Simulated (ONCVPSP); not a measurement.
# N: generating and testing an ONCV potential

Aim: build the potential from the settings below, then test how well it stands in for the atom: other configurations, scattering, ghost states and the plane-wave cutoff that it needs.

The numbers are computed with ONCVPSP 4.0.1.1 (patched build) (PBE, scalar-relativistic, spin-unpolarised reference atom).

15 further runs of the same task are left out: 2 that didn't finish, 13 set aside as unsound or not needed.

### Step 1. The design

Typed settings, in words:

```
element                 : nitrogen (N, Z = 7)
type                    : optimised norm-conserving Vanderbilt (ONCV)
frozen core             : [He]
valence charge          : 5
reference configuration : 2s1.5 2p3.5
partial waves           : 2s: rc 1.05 bohr, ncon 3, nbas 7, qcut 5.7 1/bohr, 2 projectors, debl 3.5 Ha; 2p: rc 1.40 bohr, ncon 4, nbas 7, qcut 11.7 1/bohr, 2 projectors, debl 2.2 Ha
local potential         : polynomial inside 0.95 bohr (lpopt 2, dvloc0 6 Ha)
core correction         : not asked for
```

An earlier all-electron run gives the scale for the radii.

All-electron outer shells of the reference configuration (PBE, scalar-relativistic, ld1.x):

```csv
shell,level (eV),outermost node (bohr),outermost maximum (bohr)
1s,-385.14,–,0.15
2s,-18.81,0.32,1.02
2p,-7.30,–,0.97
```

### Step 2. The generation run

Contents of N.dat:

```
# ATOM AND REFERENCE CONFIGURATION
# atsym  z   nc   nv     iexc    psfile
  N 7.00    1    2        4      upf
#
#   n    l    f
    1    0    2.00
    2    0    1.50
    2    1    3.50
#
# PSEUDOPOTENTIAL AND OPTIMIZATION
# lmax
    1
#
#   l,   rc,      ep,       ncon, nbas, qcut
    0    1.05    0.00    3    7    5.70
    1    1.40    0.00    4    7   11.70
#
# LOCAL POTENTIAL
# lloc, lpopt,  rc(5),   dvloc0
    4    2    0.95    6.00
#
# VANDERBILT-KLEINMAN-BYLANDER PROJECTORs
# l, nproj, debl
    0    2    3.50
    1    2    2.20
#
# MODEL CORE CHARGE
# icmod, fcfact, rcfact
    0    0.00    0.00
#
# LOG DERIVATIVE ANALYSIS
# epsh1, epsh2, depsh
   -2.00    5.00    0.02
#
# OUTPUT GRID
# rlmax, drl
    6.00    0.01
#
# TEST CONFIGURATIONS
# ncnf
    4
# nvcnf
#   n    l    f
    2
    2    0    2.00
    2    1    3.00
#
    2
    2    0    2.00
    2    1    2.00
#
    2
    2    0    2.00
    2    1    1.00
#
    2
    2    0    0.00
    2    1    5.00
#
```

Started as:

```sh
oncvpsp.x < N.dat > N.out
```

Output in N.out (without the consistency checks and plot data):

```text
ONCVPSP  (Optimized Norm-Conservinng Vanderbilt PSeudopotential)
scalar-relativistic version 4.0.1.1, modified

#   n    l    f        energy (Ha)
    1    0    2.00    -1.4153774E+01
    2    0    1.50    -6.9133011E-01
    2    1    3.50    -2.6842946E-01

Reference configufation results
  iterations    23
  all-electron total energy (Ha)   -5.42417192D+01

Begin loop to  construct optimized pseudo wave functions
and semi-local pseudopoentials for all angular momenta

   Wellstate for l =  0  n =  4
     eigenvalue =   2.8087
     asymptotic potential =   3.3087
     half-point radius =  2.8305

Calculating optimized projector #   1

 for l=   0

    Fraction of norm inside rc  0.372362
    Optimizing pswf for qcut=   5.69 a_B^-1,  ecut=  16.21 Ha
    Residual kinetic energy error=  3.49D-03 Ha

    Energy error per electron        Cutoff
         Ha          eV             Ha
         0.01000     0.27211       12.05
         0.00100     0.02721       41.75
         0.00010     0.00272      128.12

Calculating optimized projector #   2

 for l=   0

    Fraction of norm inside rc  0.073250
    Optimizing pswf for qcut=   5.69 a_B^-1,  ecut=  16.21 Ha
    Residual kinetic energy error=  4.49D-03 Ha

    Energy error per electron        Cutoff
         Ha          eV             Ha
         0.01000     0.27211       13.22
         0.00100     0.02721       22.76
         0.00010     0.00272       74.85
         0.00001     0.00027      140.35

   Wellstate for l =  1  n =  4
     eigenvalue =   1.9316
     asymptotic potential =   2.4316
     half-point radius =  3.5766

Calculating optimized projector #   1

 for l=   1

    Fraction of norm inside rc  0.554136
    Optimizing pswf for qcut=  11.71 a_B^-1,  ecut=  68.60 Ha
    Residual kinetic energy error=  3.81D-09 Ha

    Energy error per electron        Cutoff
         Ha          eV             Ha
         0.01000     0.27211       25.28
         0.00100     0.02721       35.48
         0.00010     0.00272       44.16
         0.00001     0.00027       51.16

Calculating optimized projector #   2

 for l=   1

    Fraction of norm inside rc  0.095852
    Optimizing pswf for qcut=  11.71 a_B^-1,  ecut=  68.60 Ha
    Residual kinetic energy error=  2.21D-08 Ha

    Energy error per electron        Cutoff
         Ha          eV             Ha
         0.01000     0.27211       25.88
         0.00100     0.02721       37.22
         0.00010     0.00272       46.71
         0.00001     0.00027       54.45

Construct Vanderbilt / Kleinmman-Bylander projectors

B matrix Hermiticity error, ll=   0
   1   2   -1.8142E-04

  Orthonormal projector coefficients  2.9405E+00 -1.0157E+00

B matrix Hermiticity error, ll=   1
   1   2   -8.1234E-05

  Orthonormal projector coefficients -1.0645E+01 -2.8751E+00

Pseudoatom total energy   -9.433436

Diagnostic tests using Vanderbilt-Kleinman-Bylander pseudopotentials
  1 or more projectors used as specified by nproj input data

   l    rcore       rmatch      e in        delta e   norm test  slope test

   0   1.0519859   1.0839265  -0.6913301   0.0001180   1.0000902   1.0014008
   0   1.0519859   1.0839265   2.8086699   0.0001022   1.0002494   1.0002494

   1   1.4018870   1.4444513  -0.2684295  -0.0000030   1.0000265   1.0000382
   1   1.4018870   1.4444513   1.9315705   0.0000105   1.0001166   1.0001166

 Testing for bound ghosts
   n   l    E NL Schr. Eq   E Basis Diag.   E Cutoff

   1   0       -0.691212       -0.663412    168.72

   2   1       -0.268432       -0.257097    112.71

 Testing for highly-localized positive-energy ghosts
       l    <radius>/rc     E Basis Diag.   E Cutoff

Test configuration 0

   n   l     f        eae           eps        diff
   1   0  2.0000  -14.15377403
   2   0  1.5000   -0.69133011   -0.69121208    1.18D-04
   2   1  3.5000   -0.26842946   -0.26843243   -2.97D-06

    Total energies and differences
      AE_ref= -5.42417192D+01  AE_tst= -5.42417192D+01  dif=  0.00D+00
      PS_ref= -9.43343565D+00  PS_tst= -9.43343565D+00  dif=  7.46D-14
      PSP excitation error= -7.46D-14

Test configuration 1

   n   l     f        eae           eps        diff
   1   0  2.0000  -14.13822183
   2   0  2.0000   -0.68290674   -0.68311614   -2.09D-04
   2   1  3.0000   -0.26054783   -0.26020764    3.40D-04

    Total energies and differences
      AE_ref= -5.42417192D+01  AE_tst= -5.44530351D+01  dif= -2.11D-01
      PS_ref= -9.43343565D+00  PS_tst= -9.64485553D+00  dif= -2.11D-01
      PSP excitation error=  1.04D-04

Test configuration 2

   n   l     f        eae           eps        diff
   1   0  2.0000  -14.76144207
   2   0  2.0000   -1.19296401   -1.19318847   -2.24D-04
   2   1  2.0000   -0.76027961   -0.75823835    2.04D-03

    Total energies and differences
      AE_ref= -5.42417192D+01  AE_tst= -5.39535657D+01  dif=  2.88D-01
      PS_ref= -9.43343565D+00  PS_tst= -9.14636193D+00  dif=  2.87D-01
      PSP excitation error=  1.08D-03

Test configuration 3

   n   l     f        eae           eps        diff
   1   0  2.0000  -15.57681778
   2   0  2.0000   -1.80659260   -1.80552405    1.07D-03
   2   1  1.0000   -1.37852229   -1.37034926    8.17D-03

    Total energies and differences
      AE_ref= -5.42417192D+01  AE_tst= -5.28932188D+01  dif=  1.35D+00
      PS_ref= -9.43343565D+00  PS_tst= -8.09050625D+00  dif=  1.34D+00
      PSP excitation error=  5.57D-03

Test configuration 4

   n   l     f        eae           eps        diff
   1   0  2.0000  -14.19691401
   2   1  5.0000   -0.29006931   -0.29047363   -4.04D-04

    Total energies and differences
      AE_ref= -5.42417192D+01  AE_tst= -5.36063028D+01  dif=  6.35D-01
      PS_ref= -9.43343565D+00  PS_tst= -8.79921472D+00  dif=  6.34D-01
      PSP excitation error=  1.20D-03
```

It took 1.8 s on 1 thread of Neoverse-V2, shared host.

Partial waves on a coarse radial grid (AE all-electron, PS pseudo):

| r (bohr) | 2s AE | 2s PS | 2p AE | 2p PS |
| --- | --- | --- | --- | --- |
| 0.070 | -0.3401 | 0.0709 | 0.0395 | 0.0197 |
| 0.140 | -0.3790 | 0.1414 | 0.1260 | 0.0759 |
| 0.210 | -0.2718 | 0.2121 | 0.2292 | 0.1613 |
| 0.280 | -0.1021 | 0.2846 | 0.3330 | 0.2654 |
| 0.350 | 0.0841 | 0.3601 | 0.4291 | 0.3763 |
| 0.420 | 0.2626 | 0.4378 | 0.5137 | 0.4830 |
| 0.490 | 0.4215 | 0.5151 | 0.5853 | 0.5771 |
| 0.560 | 0.5564 | 0.5889 | 0.6446 | 0.6537 |
| 0.630 | 0.6660 | 0.6577 | 0.6920 | 0.7111 |
| 0.700 | 0.7513 | 0.7215 | 0.7282 | 0.7504 |
| 0.770 | 0.8142 | 0.7805 | 0.7542 | 0.7745 |
| 0.840 | 0.8571 | 0.8324 | 0.7710 | 0.7869 |
| 0.910 | 0.8830 | 0.8716 | 0.7801 | 0.7908 |
| 0.980 | 0.8946 | 0.8924 | 0.7825 | 0.7888 |
| 1.050 | 0.8943 | 0.8943 | 0.7794 | 0.7824 |
| 1.120 | 0.8846 | 0.8845 | 0.7716 | 0.7728 |
| 1.190 | 0.8673 | 0.8672 | 0.7601 | 0.7605 |
| 1.260 | 0.8441 | 0.8441 | 0.7456 | 0.7457 |
| 1.330 | 0.8167 | 0.8166 | 0.7288 | 0.7288 |
| 1.400 | 0.7860 | 0.7859 | 0.7102 | 0.7101 |
| 1.470 | 0.7531 | 0.7531 | 0.6902 | 0.6902 |
| 1.540 | 0.7189 | 0.7189 | 0.6692 | 0.6692 |
| 1.610 | 0.6840 | 0.6840 | 0.6476 | 0.6476 |
| 1.680 | 0.6489 | 0.6489 | 0.6256 | 0.6256 |
| 1.750 | 0.6141 | 0.6141 | 0.6035 | 0.6035 |
| 1.820 | 0.5798 | 0.5798 | 0.5813 | 0.5813 |

### Step 3. The configuration tests of the same run

Excitation and ionisation energies from 2s1.5 2p3.5, with the error of the potential.

```csv
valence configuration,charge,ΔE all-electron (eV),error AE − PS (meV)
2s2 2p3,0,-5.750,+2.8
2s2 2p2,+1,7.841,+29
2s2 2p1,+2,36.695,+152
2s0 2p5,0,17.291,+33
```

### Step 4. Does it scatter like the atom?

Taken from the files of the generation run. The phase is arctan(r·R′/R) of the radial function R, unwrapped, with energies in Ha. A pole is an energy at which the radial function vanishes at the test radius. The pseudo phase is shifted by a multiple of π to meet the all-electron one at the reference energy. Levels narrower than the energy grid can be missing from the poles. The last column is the largest difference on the grid between −0.5 and +0.5 Ha.

| channel | radius (bohr) | reference (Ha) | poles AE | poles PS | window around the reference with phases within 0.05 rad (Ha) | largest difference near zero (rad) |
| --- | --- | --- | --- | --- | --- | --- |
| s | 1.06 | -0.69 | 3.85 | 3.85 | the whole range | 0.000 |
| p | 1.42 | -0.27 | 0.97 | 0.97 | the whole range | 0.000 |

Phases (rad) along the scan:

| E (Ha) | s AE | s PS | p AE | p PS |
| --- | --- | --- | --- | --- |
| -1.98 | -0.034 | -0.034 | 0.884 | 0.884 |
| -1.62 | -0.292 | -0.292 | 0.707 | 0.707 |
| -1.26 | -0.536 | -0.535 | 0.399 | 0.399 |
| -0.90 | -0.743 | -0.743 | -0.115 | -0.115 |
| -0.54 | -0.909 | -0.909 | -0.691 | -0.691 |
| -0.18 | -1.038 | -1.038 | -1.080 | -1.080 |
| 0.18 | -1.140 | -1.140 | -1.306 | -1.306 |
| 0.54 | -1.221 | -1.221 | -1.450 | -1.450 |
| 0.90 | -1.286 | -1.286 | -1.553 | -1.553 |
| 1.26 | -1.340 | -1.340 | -1.639 | -1.639 |
| 1.62 | -1.386 | -1.386 | -1.718 | -1.718 |
| 1.98 | -1.425 | -1.425 | -1.803 | -1.803 |
| 2.34 | -1.459 | -1.459 | -1.903 | -1.903 |
| 2.70 | -1.490 | -1.490 | -2.041 | -2.041 |
| 3.06 | -1.517 | -1.517 | -2.253 | -2.253 |
| 3.42 | -1.542 | -1.542 | -2.614 | -2.612 |
| 3.78 | -1.566 | -1.566 | -3.167 | -3.163 |
| 4.14 | -1.589 | -1.589 | -3.701 | -3.697 |
| 4.50 | -1.611 | -1.611 | -4.035 | -4.032 |
| 4.86 | -1.632 | -1.633 | -4.228 | -4.225 |

### Step 5. Plane-wave cutoff and ghosts

Read off the output, the cutoffs (Ha) at which the residual kinetic energy of the hardest occupied pseudo-wave falls to 1 and 0.1 mHa per electron: 42 Ha and 128 Ha.

The program's own ghost test: no bound ghost flagged; no localised positive-energy state flagged.

Cutoff (Ha) at which the first wave of each channel reaches a given error (Ha per electron):

```csv
error,s,p
1.0e-02,12.1,25.3
3.2e-03,16.8,30.6
1.0e-03,41.8,35.5
3.2e-04,109.7,40.0
1.0e-04,128.1,44.2
3.2e-05,179.8,47.9
```

### Step 6. What came out

| quantity | value |
| --- | --- |
| cutoffs for 1 and 0.1 mHa per electron, occupied waves | 42 Ha and 128 Ha |
| bound ghosts | none found |
| GHOST(+) flags | none at low energy |
| largest test error (AE − PS) | +152 meV, for 2s2 2p1 |
| largest phase difference near zero energy, channels read | 0.000 rad |

What this shows: By total energies transferability is poor: the largest error is 152 meV on 36.7 eV, for 2s2 2p1. It counts as hard, with 42 Ha needed at the looser tolerance. The tighter tolerance needs 128 Ha, and converged work needs a cutoff nearer that. At the looser tolerance the 2s wave is the slowest; 2p needs 35 Ha. It is free of bound ghosts as far as tested. Near zero energy the phases of the channels with partial waves agree within 0.001 rad. These are tests on the free atom; a crystal test is still owed.
